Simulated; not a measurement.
# Cd3Ag: the cost of one run

Method: DFT PBEsol, scalar-relativistic, plane waves, PAW.

## Step 1: Starting point

It takes space group P-6m2 (No. 187, hexagonal). The conventional cell has a = 3.105 Å, b = 3.105 Å, c = 9.646 Å, α = 90.00°, β = 90.00°, γ = 120.00°. Cd (site symmetry -6m2) has 12 Cd at 3.10 to 3.11 Å as nearest neighbours. Cd (site symmetry 3m) has 3 Ag at 2.91 Å and 9 Cd at 3.10 to 3.11 Å as nearest neighbours. Ag (site symmetry -6m2) has 6 Cd at 2.91 Å and 6 Ag at 3.11 Å as nearest neighbours.

As a file:

```
Cd Ag
1.0
     3.10501    0.00000    0.00000
    -1.55251    2.68902    0.00000
     0.00000    0.00000    9.64634
Cd Ag
3 1
Direct
  0.00000 0.00000 0.50000
  0.66667 0.33333 0.23781
  0.66667 0.33333 0.76219
  0.00000 0.00000 0.00000
```

The structure comes from the Materials Project (structure only).

## Step 2: A random distortion, cell strained

What differs from the listed cell: strain xx, yy, zz, yz, xz, xy = -0.5, +0.1, -0.8, +0.3, -0.5, +0.0 %; atoms moved by 0.10 Å root mean square, at most 0.15 Å.

Input file input.yaml:

```yaml
crystal:
  lattice:
    - [3.0891163223, -0.0007141532, -0.01552507]
    - [-1.545176636, 2.6910990479, 0.016474963]
    - [-0.0482317034, 0.0312541438, 9.5655043451]
  atoms:
    - { symbol: Cd, position: [0.0064190881, -0.008527267, 0.5008023768] }
    - { symbol: Cd, position: [0.6636437904, 0.3183278689, 0.2324680179] }
    - { symbol: Cd, position: [0.6780486741, 0.3538686847, 0.7765488728] }
    - { symbol: Ag, position: [-0.0147782126, 0.0029973734, -0.0098192675] }
basis:
  ecutwfc: 420
kpoints:
  mp_grid: { grid: [14, 14, 4] }
hamiltonian:
  xc: pbesol
scf:
  occupations: { method: gaussian, width: 0.1 }
output:
  forces: true
  stress: true
  eigenvalues: true
```

Started as:

```sh
$ dft run input.yaml --threads 1 --pin off --max-ram 1331MiB --backend cpu --events-out ev --progress --plain --runs-dir out
```

Q: Estimate wall time and peak memory on 1 thread of an Arm CPU, shared host.

About 2.3 min, with a peak of 1.1 GiB.
